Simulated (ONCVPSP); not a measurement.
# Pseudopotential generation for phosphorus: ONCV, PBE

Aim: build the potential from the settings below, then test how well it stands in for the atom: other configurations, scattering, ghost states and the plane-wave cutoff that it needs.

Program: ONCVPSP 4.0.1. Reference atom: PBE, non-relativistic, spherical and spin-unpolarised. All values are calculated.

## Step 1: Settings

The settings as typed:

| Quantity | Value |
| --- | --- |
| element | phosphorus (P, Z = 15) |
| type | optimised norm-conserving Vanderbilt (ONCV) |
| frozen core | [Ne] |
| valence charge | 5 |
| reference configuration | 3s1 3p4 |
| partial waves | 3s: rc 1.25 bohr, ncon 4, nbas 8, qcut 5 1/bohr, 2 projectors, debl 2.9 Ha; 3p: rc 1.80 bohr, ncon 3, nbas 7, qcut 5 1/bohr, 2 projectors, debl 0.4 Ha |
| local potential | polynomial inside 0.90 bohr (lpopt 5, dvloc0 0 Ha) |
| core correction | Teter function, fcfact 2.5, rcfact 1.8 |

## Step 2: Generation

P.dat reads:

```
# ATOM AND REFERENCE CONFIGURATION
# atsym  z   nc   nv     iexc    psfile
  P 15.00    3    2        4      upf
#
#   n    l    f
    1    0    2.00
    2    0    2.00
    2    1    6.00
    3    0    1.00
    3    1    4.00
#
# PSEUDOPOTENTIAL AND OPTIMIZATION
# lmax
    1
#
#   l,   rc,      ep,       ncon, nbas, qcut
    0    1.25    0.00    4    8    5.00
    1    1.80    0.00    3    7    5.00
#
# LOCAL POTENTIAL
# lloc, lpopt,  rc(5),   dvloc0
    4    5    0.90    0.00
#
# VANDERBILT-KLEINMAN-BYLANDER PROJECTORs
# l, nproj, debl
    0    2    2.90
    1    2    0.40
#
# MODEL CORE CHARGE
# icmod, fcfact, rcfact
    3    2.50    1.80
#
# LOG DERIVATIVE ANALYSIS
# epsh1, epsh2, depsh
   -2.00    5.00    0.02
#
# OUTPUT GRID
# rlmax, drl
    6.00    0.01
#
# TEST CONFIGURATIONS
# ncnf
    4
# nvcnf
#   n    l    f
    2
    3    0    2.00
    3    1    3.00
#
    2
    3    0    2.00
    3    1    2.00
#
    2
    3    0    2.00
    3    1    1.00
#
    2
    3    0    1.00
    3    1    3.00
#
```

Command:

```sh
$ oncvpspnr.x < P.dat > P.out
```

What the program wrote to P.out (without the consistency checks and plot data):

```text
ONCVPSP  (Optimized Norm-Conservinng Vanderbilt PSeudopotential)
scalar-relativistic version 4.0.1

#   n    l    f        energy (Ha)
    1    0    2.00    -7.6414874E+01
    2    0    2.00    -6.4153937E+00
    2    1    6.00    -4.6306839E+00
    3    0    1.00    -5.3615643E-01
    3    1    4.00    -2.2327867E-01

Reference configufation results
  iterations    26
  all-electron total energy (Ha)   -3.40736316D+02

Begin loop to  construct optimized pseudo wave functions
and semi-local pseudopoentials for all angular momenta

   Wellstate for l =  0  n =  5
     eigenvalue =   2.3638
     asymptotic potential =   2.8638
     half-point radius =  3.3851

Calculating optimized projector #   1

 for l=   0

    Fraction of norm inside rc  0.176073
    Optimizing pswf for qcut=   5.01 a_B^-1,  ecut=  12.57 Ha
    Residual kinetic energy error=  1.33D-03 Ha

    Energy error per electron        Cutoff
         Ha          eV             Ha
         0.01000     0.27211        6.68
         0.00100     0.02721       28.71
         0.00010     0.00272      105.86
         0.00001     0.00027      138.85

Calculating optimized projector #   2

 for l=   0

    Fraction of norm inside rc  0.080157
    Optimizing pswf for qcut=   5.01 a_B^-1,  ecut=  12.57 Ha
    Residual kinetic energy error=  1.71D-02 Ha

    Energy error per electron        Cutoff
         Ha          eV             Ha
         0.01000     0.27211       14.39
         0.00100     0.02721       26.21
         0.00010     0.00272      137.01
         0.00001     0.00027      160.56

   Wellstate for l =  1  n =  4
     eigenvalue =   0.1767
     asymptotic potential =   0.6767
     half-point radius =  8.5063

Calculating optimized projector #   1

 for l=   1

    Fraction of norm inside rc  0.339786
    Optimizing pswf for qcut=   4.99 a_B^-1,  ecut=  12.45 Ha
    Residual kinetic energy error=  1.79D-05 Ha

    Energy error per electron        Cutoff
         Ha          eV             Ha
         0.01000     0.27211        3.03
         0.00100     0.02721        4.40
         0.00010     0.00272        9.64
         0.00001     0.00027       17.29

Calculating optimized projector #   2

 for l=   1

    Fraction of norm inside rc  0.091459
    Optimizing pswf for qcut=   4.99 a_B^-1,  ecut=  12.45 Ha
    Residual kinetic energy error=  7.82D-06 Ha

    Energy error per electron        Cutoff
         Ha          eV             Ha
         0.01000     0.27211        2.62
         0.00100     0.02721        4.01
         0.00010     0.00272        6.63
         0.00001     0.00027       12.04

Construct Vanderbilt / Kleinmman-Bylander projectors

B matrix Hermiticity error, ll=   0
   1   2    5.4015E-08

  Orthonormal projector coefficients -1.3900E+01  5.0629E+00

B matrix Hermiticity error, ll=   1
   1   2   -4.1611E-09

  Orthonormal projector coefficients  4.1444E+00  3.0686E-01

Model core correction analysis
  based on d2Exc/dn_idn_j

d2excae - all-electron derivatives

   -3.724468D-02   -2.963110D-02
   -2.963237D-02   -2.734641D-02

d2excps - pseudofunction derivatives with no core correction

   -4.000414D-02   -3.134562D-02
   -3.134887D-02   -2.829116D-02

rms 2nd derivative error    1.896911E-03

rmatch, rhocmatch    1.0534    1.1059

Teter function model core charge with specified parameters

d2excps - pseudofunction derivatives with core correction

   -3.281845D-02   -2.695370D-02
   -2.695454D-02   -2.566724D-02

rms 2nd derivative error    3.031105E-03

Pseudoatom total energy   -6.163431

Diagnostic tests using Vanderbilt-Kleinman-Bylander pseudopotentials
  1 or more projectors used as specified by nproj input data

   l    rcore       rmatch      e in        delta e   norm test  slope test

   0   1.2529184   1.2909597  -0.5361564  -0.0000001   0.9999999   1.0000002
run_diag: lschvkbbe ERROR   2   1   0  60  2.36384357E+00  2.07745921E+00
   0   1.2529184   1.2909597   2.3638436  -0.2863844   0.1284830   0.1596410

   1   1.8046776   1.8594715  -0.2232787   0.0000091   1.0000030   1.0006399
   1   1.8046776   1.8594715   0.1767213   0.0000370   0.9999872   0.9999872

 Testing for bound ghosts
   n   l    E NL Schr. Eq   E Basis Diag.   E Cutoff

       0                       -6.072540    165.30  WARNING - GHOST(-)
   1   0       -0.536156       -0.499181    165.30

   2   1       -0.223270       -0.213294     67.79

 Testing for highly-localized positive-energy ghosts
       l    <radius>/rc     E Basis Diag.   E Cutoff

Test configuration 0

   n   l     f        eae           eps        diff
   1   0  2.0000  -76.41487398
   2   0  2.0000   -6.41539370
   2   1  6.0000   -4.63068388
   3   0  1.0000   -0.53615643   -0.53615648   -5.33D-08
   3   1  4.0000   -0.22327867   -0.22326960    9.07D-06

    Total energies and differences
      AE_ref= -3.40736316D+02  AE_tst= -3.40736316D+02  dif=  0.00D+00
      PS_ref= -6.16343094D+00  PS_tst= -6.16343094D+00  dif= -3.55D-15
      PSP excitation error=  3.55D-15

Test configuration 1

   n   l     f        eae           eps        diff
   1   0  2.0000  -76.35784332
   2   0  2.0000   -6.35986936
   2   1  6.0000   -4.57557336
   3   0  2.0000   -0.51064198   -0.51029912    3.43D-04
   3   1  3.0000   -0.20276608   -0.20268583    8.02D-05

    Total energies and differences
      AE_ref= -3.40736316D+02  AE_tst= -3.41046747D+02  dif= -3.10D-01
      PS_ref= -6.16343094D+00  PS_tst= -6.47373692D+00  dif= -3.10D-01
      PSP excitation error= -1.25D-04

Test configuration 2

   n   l     f        eae           eps        diff
   1   0  2.0000  -76.75653537
   2   0  2.0000   -6.75065241
   2   1  6.0000   -4.96712869
   3   0  2.0000   -0.85279818   -0.85258569    2.12D-04
   3   1  2.0000   -0.52283290   -0.52276117    7.17D-05

    Total energies and differences
      AE_ref= -3.40736316D+02  AE_tst= -3.40688746D+02  dif=  4.76D-02
      PS_ref= -6.16343094D+00  PS_tst= -6.11584869D+00  dif=  4.76D-02
      PSP excitation error= -1.22D-05

Test configuration 3

   n   l     f        eae           eps        diff
   1   0  2.0000  -77.24734917
   2   0  2.0000   -7.22456008
   2   1  6.0000   -5.44258603
   3   0  2.0000   -1.24442882   -1.24544718   -1.02D-03
   3   1  1.0000   -0.89247573   -0.89341549   -9.40D-04

    Total energies and differences
      AE_ref= -3.40736316D+02  AE_tst= -3.39984655D+02  dif=  7.52D-01
      PS_ref= -6.16343094D+00  PS_tst= -5.41146481D+00  dif=  7.52D-01
      PSP excitation error= -3.06D-04

Test configuration 4

   n   l     f        eae           eps        diff
   1   0  2.0000  -76.81118935
   2   0  2.0000   -6.80421650
   2   1  6.0000   -5.02019668
   3   0  1.0000   -0.87772048   -0.87801651   -2.96D-04
   3   1  3.0000   -0.54438402   -0.54451619   -1.32D-04

    Total energies and differences
      AE_ref= -3.40736316D+02  AE_tst= -3.40357066D+02  dif=  3.79D-01
      PS_ref= -6.16343094D+00  PS_tst= -5.78415501D+00  dif=  3.79D-01
      PSP excitation error= -2.64D-05
```

The banner says scalar-relativistic, but this is the non-relativistic program.

It took 2.9 s on 1 thread, shared host.

Partial waves on a coarse radial grid (AE all-electron, PS pseudo):

| r (bohr) | 3p AE | 3p PS |
| --- | --- | --- |
| 0.090 | -0.1159 | 0.0046 |
| 0.180 | -0.2489 | 0.0183 |
| 0.270 | -0.3028 | 0.0408 |
| 0.360 | -0.2834 | 0.0713 |
| 0.450 | -0.2148 | 0.1091 |
| 0.540 | -0.1191 | 0.1532 |
| 0.630 | -0.0119 | 0.2026 |
| 0.720 | 0.0964 | 0.2557 |
| 0.810 | 0.1996 | 0.3112 |
| 0.900 | 0.2940 | 0.3672 |
| 0.990 | 0.3778 | 0.4222 |
| 1.080 | 0.4505 | 0.4746 |
| 1.170 | 0.5125 | 0.5230 |
| 1.260 | 0.5641 | 0.5665 |
| 1.350 | 0.6057 | 0.6042 |
| 1.440 | 0.6379 | 0.6354 |
| 1.530 | 0.6615 | 0.6597 |
| 1.620 | 0.6776 | 0.6767 |
| 1.710 | 0.6869 | 0.6867 |
| 1.800 | 0.6903 | 0.6903 |
| 1.890 | 0.6887 | 0.6887 |
| 1.980 | 0.6829 | 0.6829 |
| 2.070 | 0.6735 | 0.6735 |
| 2.160 | 0.6611 | 0.6611 |
| 2.250 | 0.6465 | 0.6465 |
| 2.340 | 0.6299 | 0.6299 |

Densities times 4π (e/bohr³); a dash where the program caps the true core:

| r (bohr) | pseudo valence | true core | model core |
| --- | --- | --- | --- |
| 0.090 | 0.05171 | – | 2.745 |
| 0.270 | 0.1618 | – | 2.593 |
| 0.450 | 0.3448 | – | 2.312 |
| 0.630 | 0.5877 | – | 1.943 |
| 0.810 | 0.835 | – | 1.536 |
| 0.990 | 1.019 | 1.745 | 1.139 |
| 1.170 | 1.128 | 0.48 | 0.7893 |
| 1.350 | 1.12 | 0.1334 | 0.5079 |
| 1.530 | 1.014 | 0.03747 | 0.3012 |
| 1.710 | 0.8567 | 0.01059 | 0.1628 |
| 1.890 | 0.688 | 0.003028 | 0.07888 |
| 2.070 | 0.5356 | 0.000872 | 0.0334 |
| 2.250 | 0.4085 | 0.0002534 | 0.01182 |

## Step 3: Transferability, from the output's test configurations

The tests as a table, with energies relative to 3s1 3p4.

```csv
valence configuration,charge,ΔE all-electron (eV),error AE − PS (meV)
3s2 3p3,0,-8.447,-3.4
3s2 3p2,+1,1.294,-0.3
3s2 3p1,+2,20.454,-8.3
3s1 3p3,+1,10.320,-0.7
```

## Step 4: Does it scatter like the atom?

Taken from the files of the generation run. The phase is arctan(r·R′/R) of the radial function R, unwrapped, with energies in Ha. A pole is an energy at which the radial function vanishes at the test radius. The pseudo phase is shifted by a multiple of π to meet the all-electron one at the reference energy. Levels narrower than the energy grid can be missing from the poles. The last column is the largest difference on the grid between −0.5 and +0.5 Ha.

| channel | radius (bohr) | reference (Ha) | poles AE | poles PS | window around the reference with phases within 0.05 rad (Ha) | largest difference near zero (rad) |
| --- | --- | --- | --- | --- | --- | --- |
| s | 1.27 | -0.54 | none | none | the whole range | 0.000 |
| p | 1.83 | -0.22 | 1.58 | 1.58 | below 3.1 | 0.000 |

Phases (rad) along the scan:

| E (Ha) | s AE | s PS | p AE | p PS |
| --- | --- | --- | --- | --- |
| -1.98 | 0.775 | 0.775 | 1.085 | 1.084 |
| -1.62 | 0.625 | 0.625 | 0.973 | 0.972 |
| -1.26 | 0.424 | 0.424 | 0.777 | 0.776 |
| -0.90 | 0.164 | 0.164 | 0.396 | 0.396 |
| -0.54 | -0.139 | -0.139 | -0.260 | -0.260 |
| -0.18 | -0.438 | -0.438 | -0.850 | -0.850 |
| 0.18 | -0.689 | -0.689 | -1.166 | -1.166 |
| 0.54 | -0.882 | -0.882 | -1.336 | -1.336 |
| 0.90 | -1.024 | -1.025 | -1.442 | -1.442 |
| 1.26 | -1.131 | -1.131 | -1.516 | -1.517 |
| 1.62 | -1.213 | -1.213 | -1.576 | -1.577 |
| 1.98 | -1.277 | -1.277 | -1.630 | -1.633 |
| 2.34 | -1.328 | -1.328 | -1.684 | -1.691 |
| 2.70 | -1.371 | -1.371 | -1.746 | -1.762 |
| 3.06 | -1.406 | -1.406 | -1.827 | -1.866 |
| 3.42 | -1.437 | -1.437 | -1.952 | -2.066 |
| 3.78 | -1.464 | -1.464 | -2.186 | -2.620 |
| 4.14 | -1.487 | -1.488 | -2.727 | -3.765 |
| 4.50 | -1.509 | -1.509 | -3.606 | -4.284 |
| 4.86 | -1.529 | -1.529 | -4.112 | -4.472 |

## Step 5: Plane-wave cutoff and ghosts

From the same output: the cutoffs (Ha) at which the residual kinetic energy of the hardest occupied pseudo-wave falls to 1 and 0.1 mHa per electron are 29 Ha and 106 Ha.

The program's own ghost test: GHOST(-) flagged for s at -165.2 eV; no localised positive-energy state flagged.

Cutoff (Ha) at which the first wave of each channel reaches a given error (Ha per electron):

| error | s | p |
| --- | --- | --- |
| 1.0e-02 | 6.7 | 3.0 |
| 3.2e-03 | 8.6 | 3.7 |
| 1.0e-03 | 28.7 | 4.4 |
| 3.2e-04 | 91.0 | 6.0 |
| 1.0e-04 | 105.9 | 9.6 |
| 3.2e-05 | 115.3 | 11.5 |
| 1.0e-05 | 138.9 | 17.3 |

## Step 6: Results

| quantity | value |
| --- | --- |
| cutoffs for 1 and 0.1 mHa per electron, occupied waves | 29 Ha and 106 Ha |
| bound ghosts | s at -165.24 eV |
| GHOST(+) flags | none at low energy |
| largest test error (AE − PS) | -8.3 meV, for 3s2 3p1 |
| largest phase difference near zero energy, channels read | 0.000 rad |
| rms error of d²Exc/dn², without and with the model core | 1.90 and 3.03 mHa |

It has a bound ghost (s), a state that the atom doesn't have, and that rules the file out. Close by lies the frozen 2s level (-174.6 eV). By total energies transferability is good: the largest error is 8.3 meV on 20.5 eV, for 3s2 3p1. Atomic tests can pass in spite of a ghost, since they solve only for the levels asked. The potential is of middling hardness: the looser tolerance needs 29 Ha. The tighter tolerance needs 106 Ha, and converged work needs a cutoff nearer that. At the looser tolerance the 3s wave is the slowest; 3p needs 4 Ha. Near zero energy the phases of the channels with partial waves agree within 0.001 rad. All of this concerns the isolated atom, not yet a solid.
